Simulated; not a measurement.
# Tl2SnS4: a trial structure relaxed, part 3 of 3

Where does Tl2SnS4 go from the start given, K2NiF4 type (I4/mmm, No. 139)?

DFT PBE, scalar-relativistic, plane waves, PAW. The steps go on from the part before.

**4. The relaxation**

File input.yaml:

```yaml
crystal:
  lattice:
    - [-2.5883319191, 2.5883319191, 7.205204656]
    - [2.5883319191, -2.5883319191, 7.205204656]
    - [2.5883319191, 2.5883319191, -7.205204656]
  atoms:
    - { symbol: Tl, position: [0.3673867164, 0.3673867164, 0.0] }
    - { symbol: Tl, position: [0.6326132836, 0.6326132836, 0.0] }
    - { symbol: Sn, position: [0.0, 0.0, 0.0] }
    - { symbol: S, position: [0.5, 0.0, 0.5] }
    - { symbol: S, position: [0.0, 0.5, 0.5] }
    - { symbol: S, position: [0.170274662, 0.170274662, 0.0] }
    - { symbol: S, position: [0.829725338, 0.829725338, 0.0] }
basis:
  ecutwfc: 420
kpoints:
  mp_grid: { grid: [10, 10, 10] }
hamiltonian:
  xc: pbe
scf:
  occupations: { method: gaussian, width: 0.1 }
output:
  forces: true
  stress: true
  eigenvalues: true
relax:
  adjacent_minimum: "off"
  f_tol: 0.01
  max_steps: 80
  cell: { stress_tol: 0.05 }
```

The run is started by

```bash
> dft run input.yaml --threads 1 --pin off --max-ram 2560MiB --backend cpu --events-out ev --progress --plain --runs-dir out
```

What it wrote:

```text
Warning: RAYON_NUM_THREADS=1 ignored (pool sized by the plan → 1); use --threads N
basis.fft_grid_basis auto: the FFT boxes are laid along the combinations [[1, 0, 1], [0, 1, 1], [0, 0, 1]] of the cell's own vectors, 5.177, 5.177 and 8.082 Å long. The dense box has 36×36×60 points. Along the cell's own vectors, as sized, it would have 60×60×60, 2.78 times as many. Of the 16 symmetry operations that the crystal satisfies within crystal.symmetry.tolerance (time reversal apart; of a slab, those that keep its plane) the dense box along the cell's own vectors carries 16, and the one as laid loses 12 of those. basis.fft_grid_basis: typed keeps the cell's own vectors: state it where this run's energies or levels are differenced outside the engine with another run's, or held beside a run that keeps those vectors.
Engine: dft, aarch64-unknown-linux-gnu
Pseudopotentials: kind: paw
Pseudopotential: Tl, paw, valence charge 13, recommended cutoff 420 eV (normal), Tl.paw
Pseudopotential: Sn, paw, valence charge 14, recommended cutoff 420 eV (normal), Sn.paw
Pseudopotential: S, paw, valence charge 6, recommended cutoff 420 eV (normal), S.paw
Functional definition: PBE
  parameter kappa = 0.804
  parameter beta = 0.06672455060314922
  exchange = pbe_x(kappa = kappa, mu = beta*pi^2/3)
  correlation = pbe_c(beta = beta)
Crystal: 7 atoms, lattice volume = 193.084 Å³
Basis set: ecut = 420 eV, 3793 PW (Γ), FFT grids on a1+a3, a2+a3, a3, exchange–correlation on 72×72×120 points (8 copies of the dense FFT grid, shifted against one another)
Bands: 39, of which v1, the nominal top of the filled ones, is band 32 counted from 1 (31 counted from 0)
Symmetry: 16 space group operations
Space group: I4/mmm (ITA 139), of the structure as read, at distance tolerance 5.8e-5 Å
k-points: 102 of 1000
Non-local potential: Tl, projectors of the file, l = 0: 2, l = 1: 2, l = 2: 2, l = 3: 1
Non-local potential: Sn, projectors of the file, l = 0: 2, l = 1: 2, l = 2: 2, l = 3: 2
Non-local potential: S, projectors of the file, l = 0: 2, l = 1: 2, l = 2: 2
PAW form: soft (Blöchl's): semilocal exchange-correlation on the pseudo side does not see the compensation charge
PAW one-centre angular grid: Tl, 590 points (default); XC on 64 Gauss nodes
PAW one-centre angular grid: Sn, 590 points (default); XC on 64 Gauss nodes
PAW one-centre angular grid: S, 110 points (default); XC on 64 Gauss nodes
Initial density: superposition of atomic densities (neutral atoms: chi_scale 0, normalization atom), corrected by the library's trained network
Initial wavefunctions: pseudopotential atomic-orbital guess
Functional: x = pbe(κ = 0.804, μ = 0.2195149727645171), c = pbe(β = 0.06672455060314922)
SCF iter   1: F=—  HF=-32520.704550 eV  |F-HF|=—  |Δ(HF+E_count)|=         —  Δρ=2.65e-3  dr2=1.74e-2  ethr=1.77e-3  ⟨swp⟩=7.5  Hψ=18734  notcnv=0  defer=63
preconditioner: auto → LDOS  [metal: Δε(μ)=0.011 eV  Ē_g=12.378 eV  σ=0.100 eV  W_gap=0.06  n_scr=32 (ndim 8)  ℏωp=21.4 eV  f_vac=0.054  D(μ)=7.28/eV (n_scr^D=60)  β→1.0]
SCF iter   2: F=—  HF=-32520.700494 eV  |F-HF|=—  |Δ(HF+E_count)|=   4.06e-3  Δρ=1.14e-3  dr2=2.57e-3  ethr=2.72e-5  ⟨swp⟩=2.0  Hψ=8006  notcnv=0  defer=74
SCF iter   3: F=—  HF=-32520.700148 eV  |F-HF|=—  |Δ(HF+E_count)|=   3.46e-4  Δρ=4.05e-4  dr2=6.70e-4  ethr=4.01e-6  ⟨swp⟩=2.0  Hψ=6678  notcnv=0  defer=74
SCF iter   4: F=—  HF=-32520.700069 eV  |F-HF|=—  |Δ(HF+E_count)|=   7.83e-5  Δρ=2.18e-4  dr2=2.59e-4  ethr=1.05e-6  ⟨swp⟩=2.1  Hψ=6443  notcnv=0  defer=75
SCF iter   5: F=—  HF=-32520.700034 eV  |F-HF|=—  |Δ(HF+E_count)|=   3.58e-5  Δρ=8.46e-5  dr2=3.12e-5  ethr=4.05e-7  ⟨swp⟩=2.7  Hψ=7218  notcnv=0  defer=75
SCF iter   6: F=—  HF=-32520.700308 eV  |F-HF|=—  |Δ(HF+E_count)|=   2.74e-4  Δρ=3.68e-5  dr2=8.16e-6  ethr=4.88e-8  ⟨swp⟩=2.8  Hψ=6565  notcnv=0  defer=75
SCF iter   7: F=—  HF=-32520.700307 eV  |F-HF|=—  |Δ(HF+E_count)|=   8.08e-7  Δρ=1.48e-5  dr2=7.50e-7  ethr=1.28e-8  ⟨swp⟩=2.5  Hψ=7069  notcnv=0  defer=75
SCF iter   8: F=-32520.700307 eV  HF=-32520.700307 eV  |F-HF|=8.33e-8  |Δ(HF+E_count)|=   2.81e-8  Δρ=7.29e-6  dr2=8.18e-8  ethr=1.56e-10  ⟨swp⟩=10.0  Hψ=22472  notcnv=0
SCF 1 converged in 8 iterations: F = -32520.700307 eV  dr2 = 8.18e-8
relax step   1: F+E_penalty+E_count = -32520.70030705 eV  Δ(F+E_penalty+E_count) = +0.000e0 eV  max|allowed force component| = 3.267e-2 eV/Å  Δτ_max = 0.0000 Å  P = +0.128 GPa  Ω = 193.084 Å³  (8 SCF iters, dr2 threshold 1.00e-7 eV, accepted)
Crystal: 7 atoms, lattice volume = 193.624 Å³
Initial density: handed on by an earlier stage of this run
Initial wavefunctions: those handed on with the density
iter 1 solved again at ethr=2.22e-7 eV; its pass at ethr=3.10e-3 eV (dr2=1.42e-4 eV) is discarded
SCF iter   1: F=—  HF=-32520.700212 eV  |F-HF|=—  |Δ(HF+E_count)|=         —  Δρ=1.82e-4  dr2=1.49e-4  ethr=2.22e-7  ⟨swp⟩=2.0  Hψ=18984  notcnv=0
preconditioner: auto → LDOS  [metal: Δε(μ)=0.007 eV  Ē_g=12.380 eV  σ=0.100 eV  W_gap=0.04  n_scr=32 (ndim 8)  ℏωp=21.3 eV  f_vac=0.051  D(μ)=7.35/eV (n_scr^D=62)  β→1.0]
SCF iter   2: F=—  HF=-32520.700202 eV  |F-HF|=—  |Δ(HF+E_count)|=   9.54e-6  Δρ=1.16e-4  dr2=3.94e-5  ethr=2.22e-7  ⟨swp⟩=2.1  Hψ=6532  notcnv=0
SCF iter   3: F=—  HF=-32520.700472 eV  |F-HF|=—  |Δ(HF+E_count)|=   2.70e-4  Δρ=5.64e-5  dr2=2.03e-5  ethr=6.15e-8  ⟨swp⟩=2.1  Hψ=6352  notcnv=0
SCF iter   4: F=—  HF=-32520.700470 eV  |F-HF|=—  |Δ(HF+E_count)|=   2.17e-6  Δρ=3.22e-5  dr2=6.06e-6  ethr=3.17e-8  ⟨swp⟩=1.0  Hψ=4025  notcnv=0
SCF iter   5: F=—  HF=-32520.700469 eV  |F-HF|=—  |Δ(HF+E_count)|=   8.52e-7  Δρ=1.01e-5  dr2=7.99e-7  ethr=9.46e-9  ⟨swp⟩=2.0  Hψ=4512  notcnv=0
SCF iter   6: F=-32520.700469 eV  HF=-32520.700469 eV  |F-HF|=2.31e-8  |Δ(HF+E_count)|=   9.28e-8  Δρ=2.71e-6  dr2=3.51e-8  ethr=2.11e-10  ⟨swp⟩=3.7  Hψ=16204  notcnv=0
SCF 2 converged in 6 iterations: F = -32520.700469 eV  dr2 = 3.51e-8
relax step   2: F+E_penalty+E_count = -32520.70046933 eV  Δ(F+E_penalty+E_count) = -1.623e-4 eV  max|allowed force component| = 1.067e-2 eV/Å  Δτ_max = 0.0029 Å  P = -0.014 GPa  Ω = 193.624 Å³  energy of the carried Pulay correction = -1.049e-4 eV  (6 SCF iters, dr2 threshold 1.35e-7 eV, accepted)
Crystal: 7 atoms, lattice volume = 193.610 Å³
iter 1 solved again at ethr=2.57e-8 eV; its pass at ethr=3.10e-3 eV (dr2=1.64e-5 eV) is discarded
SCF iter   1: F=—  HF=-32520.700223 eV  |F-HF|=—  |Δ(HF+E_count)|=         —  Δρ=8.97e-5  dr2=1.82e-5  ethr=2.57e-8  ⟨swp⟩=2.3  Hψ=19017  notcnv=0
preconditioner: auto → LDOS  [metal: Δε(μ)=0.007 eV  Ē_g=12.381 eV  σ=0.100 eV  W_gap=0.04  n_scr=32 (ndim 8)  ℏωp=21.3 eV  f_vac=0.051  D(μ)=7.35/eV (n_scr^D=62)  β→1.0]
SCF iter   2: F=—  HF=-32520.700424 eV  |F-HF|=—  |Δ(HF+E_count)|=   2.02e-4  Δρ=8.19e-5  dr2=2.13e-5  ethr=2.57e-8  ⟨swp⟩=2.0  Hψ=6685  notcnv=0
SCF iter   3: F=—  HF=-32520.700415 eV  |F-HF|=—  |Δ(HF+E_count)|=   9.04e-6  Δρ=1.02e-5  dr2=4.88e-7  ethr=2.57e-8  ⟨swp⟩=2.0  Hψ=6236  notcnv=0
SCF iter   4: F=—  HF=-32520.700503 eV  |F-HF|=—  |Δ(HF+E_count)|=   8.82e-5  Δρ=4.98e-6  dr2=8.79e-8  ethr=7.62e-10  ⟨swp⟩=2.0  Hψ=6559  notcnv=0
SCF iter   5: F=—  HF=-32520.700503 eV  |F-HF|=—  |Δ(HF+E_count)|=   1.55e-8  Δρ=2.23e-6  dr2=3.15e-8  ethr=1.37e-10  ⟨swp⟩=2.0  Hψ=6563  notcnv=0
SCF iter   6: F=-32520.700503 eV  HF=-32520.700503 eV  |F-HF|=4.06e-9  |Δ(HF+E_count)|=   3.97e-9  Δρ=8.32e-7  dr2=4.56e-9  ethr=1.11e-11  ⟨swp⟩=3.9  Hψ=15046  notcnv=0
SCF 3 converged in 6 iterations: F = -32520.700503 eV  dr2 = 4.56e-9
relax step   3: F+E_penalty+E_count = -32520.70050340 eV  Δ(F+E_penalty+E_count) = -3.407e-5 eV  max|allowed force component| = 3.520e-3 eV/Å  Δτ_max = 0.0020 Å  P = +0.002 GPa  Ω = 193.610 Å³  energy of the carried Pulay correction = -1.022e-4 eV  (6 SCF iters, dr2 threshold 7.12e-9 eV, accepted)
Initial wavefunctions: pseudopotential atomic-orbital guess (no wavefunctions were taken with the density)
iter 1 solved again at ethr=3.25e-7 eV; its pass at ethr=3.10e-3 eV (dr2=2.08e-4 eV) is discarded
SCF iter   1: F=—  HF=-32520.700382 eV  |F-HF|=—  |Δ(HF+E_count)|=         —  Δρ=4.46e-6  dr2=1.14e-8  ethr=3.25e-7  ⟨swp⟩=3.0  Hψ=28794  notcnv=0
eigensolver tolerance schedule: the retry pair's looser diagonalisation over-reported the residual by 18201.16 of it (diagonalisation noise at an unbounded share of the residual, at the tolerance the schedule requests for it); recorded, not acted on — ethr = c·dr2/N_el stays at c = 1.0e-1
SCF iter   2: F=—  HF=-32520.700601 eV  |F-HF|=—  |Δ(HF+E_count)|=   2.20e-4  Δρ=2.46e-6  dr2=9.16e-9  ethr=1.78e-11  ⟨swp⟩=3.9  Hψ=11696  notcnv=0
SCF iter   3: F=—  HF=-32520.700601 eV  |F-HF|=—  |Δ(HF+E_count)|=   6.32e-9  Δρ=8.55e-7  dr2=2.38e-9  ethr=1.43e-11  ⟨swp⟩=3.0  Hψ=6493  notcnv=0
SCF iter   4: F=—  HF=-32520.700601 eV  |F-HF|=—  |Δ(HF+E_count)|=   2.64e-9  Δρ=3.22e-7  dr2=3.26e-10  ethr=3.72e-12  ⟨swp⟩=2.1  Hψ=4704  notcnv=0
SCF iter   5: F=—  HF=-32520.700601 eV  |F-HF|=—  |Δ(HF+E_count)|=  1.82e-11  Δρ=1.70e-7  dr2=9.67e-11  ethr=1.00e-12  ⟨swp⟩=2.1  Hψ=7201  notcnv=0
SCF iter   6: F=-32520.700601 eV  HF=-32520.700601 eV  |F-HF|=7.28e-12  |Δ(HF+E_count)|=  1.09e-11  Δρ=9.66e-8  dr2=2.05e-11  ethr=1.00e-12  ⟨swp⟩=5.8  Hψ=15088  notcnv=0
the search or the solves at the SCF's close seem to have found levels that the self-consistency loop had missed (the run counts 1). By its estimate they hold under 1e-12 electrons; where the run keeps them, the occupations were computed again with them
SCF 4 converged in 6 iterations: F = -32520.700601 eV  dr2 = 2.05e-11
relax step   4: F+E_penalty+E_count = -32520.70060110 eV  Δ(F+E_penalty+E_count) = -9.769e-5 eV  max|allowed force component| = 3.560e-3 eV/Å  Δτ_max = 0.0000 Å  P = +0.002 GPa  Ω = 193.610 Å³  stress off target by 1.44e-2 GPa  SCF on the basis re-selected at this cell (its energy is not comparable with the rows above)  (6 SCF iters)
basis re-selected at this cell: Δ(F+E_penalty+E_count) = -9.769e-5 eV, ΔP = -0.000 GPa vs the last step (what re-selecting the basis moved, of the pressure what is left beyond the Pulay correction that the steps carried, after the strain that the cell walked since its last selection, with what the two solves' SCF thresholds leave and, on support functions, any second-order correction that the steps lacked; it is no measure of the basis error at this ecutwfc). This SCF's stress stands 1.44e-2 GPa from its target on what of the cell is left free (relax.cell.stress_tol is 5.00e-2 GPa) and its largest allowed force component is 3.56e-3 eV/Å (relax.f_tol is 1.00e-2 eV/Å): within both
SCF converged after 6 iterations
Free energy (F): -32520.700601 eV
Harris-Foulkes:  -32520.700601 eV  (|F-HF|=7.28e-12)
Internal energy: -32520.663856 eV  (E = F + TS)
E sigma→0 (E₀):  -32520.682228 eV
Entropy (-TS):   -0.036745 eV (-5.249 meV/atom)
Fermi energy:    5.192592 eV
--- Per-component energies (eV) ---
  E_band       = -236.375851
  E_kinetic    = 1273.511755
  E_local      = -4174.434549  (includes V_loc(G=0)·N_el)
  E_nonlocal   = 719.749040
  E_hartree    = 1796.973241
  E_xc         = -1226.607793
  E_vxc        = -722.196122  (∫ρ·V_xc dr)
  E_paw        = -26869.981675  (= ΣΔE_a)
  E_vpaw       = -926.952546  (= ΣTr[D̂ρ^β])
  E_aug_tail   = 0.000073  (compensation charges beyond the density's cutoff)
  E_ewald      = -4039.873947
  E_smearing   = -0.036745  (= −TS)
  E_closure    = -0.000000  (closes the sum)
  Σ components = -32520.700601   (vs F -32520.700601, Δ=0.00e0)
--- Forces (eV/Å), atoms counted from 1 ---
  atom   1  Tl    -0.00000000     0.00000000     0.00230868
  atom   2  Tl     0.00000000     0.00000000    -0.00230868
  atom   3  Sn    -0.00000000    -0.00000000    -0.00000000
  atom   4  S      0.00000000     0.00000000    -0.00000000
  atom   5  S      0.00000000     0.00000000    -0.00000000
  atom   6  S     -0.00000000     0.00000000    -0.00355950
  atom   7  S      0.00000000     0.00000000     0.00355950
  max |Σ_I F_I| component: 2.95e-17 eV/Å
--- Stress (GPa, compression-positive) ---
       -0.004662       0.000000       0.000000
        0.000000      -0.004662      -0.000000
       -0.000000      -0.000000       0.014371
  P = ⅓ Tr σ = 0.0017 GPa (0.017 kbar)
--- Band table (eV; the first three rows and the last of 102) ---
  k-point 0: bands = ["-16.1024", "-16.0646", "-16.0029", "-15.9379", "-15.9379", "-7.9089", "-6.1635", "-6.0279", "-5.7393", "-4.9310", "-4.9230", "-4.9230", "-4.8866", "-4.8685", "-4.8685", "-4.8646", "-4.8525", "-4.7100", "-4.6763", "-0.3682", "-0.0472", "0.6253", "0.6253", "2.1694", "3.4722", "3.9198", "3.9198", "3.9796", "3.9796", "4.1407", "4.7041", "4.9878", "4.9878", "5.4004", "9.2785", "10.0584", "10.0584", "11.0604", "11.0604"]
  k-point 1: bands = ["-16.1003", "-16.0639", "-16.0031", "-15.9380", "-15.9380", "-7.8421", "-6.1604", "-6.1067", "-5.7630", "-4.9361", "-4.9169", "-4.9064", "-4.8836", "-4.8693", "-4.8686", "-4.8634", "-4.8535", "-4.7181", "-4.6860", "-0.8474", "-0.0203", "0.8637", "1.1445", "1.8479", "3.3650", "3.5531", "4.0473", "4.0522", "4.1332", "4.4549", "4.6405", "4.9656", "4.9662", "5.6335", "9.4711", "9.7128", "10.1782", "10.3846", "10.8308"]
  k-point 2: bands = ["-16.0946", "-16.0620", "-16.0035", "-15.9382", "-15.9382", "-7.6488", "-6.2986", "-6.1567", "-5.8432", "-4.9418", "-4.9026", "-4.8911", "-4.8764", "-4.8708", "-4.8687", "-4.8568", "-4.8366", "-4.7363", "-4.7052", "-1.4857", "0.0822", "0.9475", "1.5201", "2.1810", "3.1144", "3.2095", "3.9111", "4.2552", "4.3337", "4.5932", "4.7543", "4.9059", "5.2341", "6.0182", "9.3619", "9.6414", "9.9332", "10.3950", "10.4416"]
  k-point 101: bands = ["-16.1024", "-16.0646", "-16.0029", "-15.9379", "-15.9379", "-7.8583", "-6.2707", "-6.0291", "-5.8109", "-4.9353", "-4.9353", "-4.8816", "-4.8633", "-4.8586", "-4.8584", "-4.8547", "-4.8547", "-4.7137", "-4.6826", "0.4021", "0.5838", "0.5838", "0.7562", "1.0650", "1.5809", "3.9518", "3.9518", "4.1513", "4.4763", "4.4763", "4.5384", "4.5384", "5.9791", "6.2195", "9.3450", "9.3450", "9.4344", "10.7922", "11.2077"]
--- Relaxed structure (3 steps of the walk, 3 accepted, 1 SCFs on fresh bases) ---
  F+E_penalty+E_count = -32520.70060110 eV   max|allowed force component| = 3.560e-3 eV/Å   (the final SCF, on the basis selected at the relaxed cell)
  cell:  # Å, volume = 193.6098 Å³
    - [-2.5900773519291156, 2.5900773519291156, 7.215091150191001]
    - [2.5900773519291156, -2.5900773519291156, 7.215091150191001]
    - [2.5900773519291156, 2.5900773519291156, -7.215091150191001]
  atoms:
    - { symbol: Tl, position: [0.3674223022153048, 0.3674223022153048, -3.9943034987946976e-35] }
    - { symbol: Tl, position: [0.6325776977846951, 0.6325776977846951, -5.667959541580625e-35] }
    - { symbol: Sn, position: [2.1496408781645057e-21, 2.1496408781644873e-21, 3.122484943123783e-35] }
    - { symbol: S, position: [0.5, 2.149640878164498e-21, 0.5] }
    - { symbol: S, position: [2.1496408781645005e-21, 0.5, 0.5] }
    - { symbol: S, position: [0.17035744640613645, 0.17035744640613645, 8.718117585393567e-35] }
    - { symbol: S, position: [0.8296425535938635, 0.8296425535938635, 1.620778370431238e-34] }
```

Run time: 3.2 min. Hardware: 1 thread of Arm Neoverse V1, shared host; peak memory 0.81 GiB.

Relaxation path:

| step | E - E(step 1) (eV/cell) | largest force component (eV/Å) | pressure (GPa) | volume (Å³) |
| --- | --- | --- | --- | --- |
| 1 | 0.0000 | 0.0327 | 0.13 | 193.08 |
| 2 | -0.0002 | 0.0107 | -0.01 | 193.62 |
| 3 | -0.0002 | 0.0035 | 0.00 | 193.61 |
| 4 | -0.0003 | 0.0036 | 0.00 | 193.61 |

Step 1 is the start. Step 4 repeats the geometry before it on a plane-wave basis chosen anew for that cell, so its energy need not be comparable with the rows above.

Lengths and angles in the start's conventional setting:

|  | before | after | change |
| --- | --- | --- | --- |
| a (Å) | 5.177 | 5.180 | +0.1 % |
| b (Å) | 5.177 | 5.180 | +0.1 % |
| c (Å) | 14.410 | 14.430 | +0.1 % |
| volume (Å³/atom) | 27.58 | 27.66 | +0.3 % |
| shortest distance (Å) | 2.454 | 2.458 | +0.2 % |
| space group (0.01 Å) | I4/mmm | I4/mmm | same |

The run keeps the 16 symmetry operations of the start, so it could not have lowered the symmetry.

**5. Changed: xc revpbe, occupations.method cold, occupations.width 0.025, eigensolver.kind davidson**

File input.yaml:

```yaml
crystal:
  lattice:
    - [-2.5900773519, 2.5900773519, 7.2150911502]
    - [2.5900773519, -2.5900773519, 7.2150911502]
    - [2.5900773519, 2.5900773519, -7.2150911502]
  atoms:
    - { symbol: Tl, position: [0.3674223022, 0.3674223022, 0.0] }
    - { symbol: Tl, position: [0.6325776978, 0.6325776978, 0.0] }
    - { symbol: Sn, position: [0.0, 0.0, 0.0] }
    - { symbol: S, position: [0.5, 0.0, 0.5] }
    - { symbol: S, position: [0.0, 0.5, 0.5] }
    - { symbol: S, position: [0.1703574464, 0.1703574464, 0.0] }
    - { symbol: S, position: [0.8296425536, 0.8296425536, 0.0] }
basis:
  ecutwfc: 420
kpoints:
  mp_grid: { grid: [10, 10, 10] }
hamiltonian:
  xc: revpbe
scf:
  occupations: { method: cold, width: 0.025 }
  eigensolver: { kind: davidson }
output:
  forces: true
  eigenvalues: true
  stress: true
```

The run is started by

```bash
> dft run input.yaml --threads 1 --pin off --max-ram 2560MiB --backend cpu --events-out ev --progress --plain --runs-dir out
```

What it wrote, cut to the lines that bear on the results:

```text
Warning: RAYON_NUM_THREADS=1 ignored (pool sized by the plan → 1); use --threads N
[...]
[... 4 set-up lines as earlier in the session ...]
Functional definition: revPBE
[...]
Crystal: 7 atoms, lattice volume = 193.610 Å³
[...]
  atom   4  S      0.00000000     0.00000000     0.00000000
  atom   5  S      0.00000000     0.00000000    -0.00000000
  atom   6  S      0.00000000     0.00000000    -0.00097776
  atom   7  S     -0.00000000     0.00000000     0.00097776
[...]
--- Stress (GPa, compression-positive) ---
        1.264491      -0.000000       0.000000
       -0.000000       1.264491       0.000000
        0.000000       0.000000       1.376325
  P = ⅓ Tr σ = 1.3018 GPa (13.018 kbar)
--- Band table (eV; the first three rows and the last of 102) ---
[...]
```

Wall time 62 s (1 thread of Arm Neoverse V1, shared host); peak memory 0.7 GiB.

| run | ending | energy change | pressure (GPa) | gap (eV) | force (eV/Å) | cycles | time |
| --- | --- | --- | --- | --- | --- | --- | --- |
| step 4 | converged | - | 0.0 | 0.00 | 0.00 | - | 3.2 min |
| variant | converged | not comparable | 1.3 | 0.00 | 0.01 | 8 | 62 s |

A change of functional puts the total energy on another scale; the pressure goes from 0.0 to 1.3 GPa. The smearing changed too.

**6. Results**

This closing draws on all 3 parts. Changes of volume or cell count from the first structure of part 1.

Formation energies count from the elements, computed with the same settings in runs not shown here.

```
                          quantity                                                                       value
               cell (conventional)  a = 5.180 Å, b = 5.180 Å, c = 14.430 Å, α = 90.00°, β = 90.00°, γ = 90.00°
                       space group                                                            I4/mmm (No. 139)
                            volume                                                               27.66 Å³/atom
                   gap on the mesh                                                                none (metal)
formation energy from the elements                                                              +0.010 eV/atom
```

In words: The space group stayed I4/mmm, and from the first guess the volume went from 22.87 to 27.66 Å³/atom. The formation energy of +0.01 eV/atom is positive, so the elements lie lower than this structure; another structure of the compound can lie lower. Spin-orbit coupling is left out for Tl.
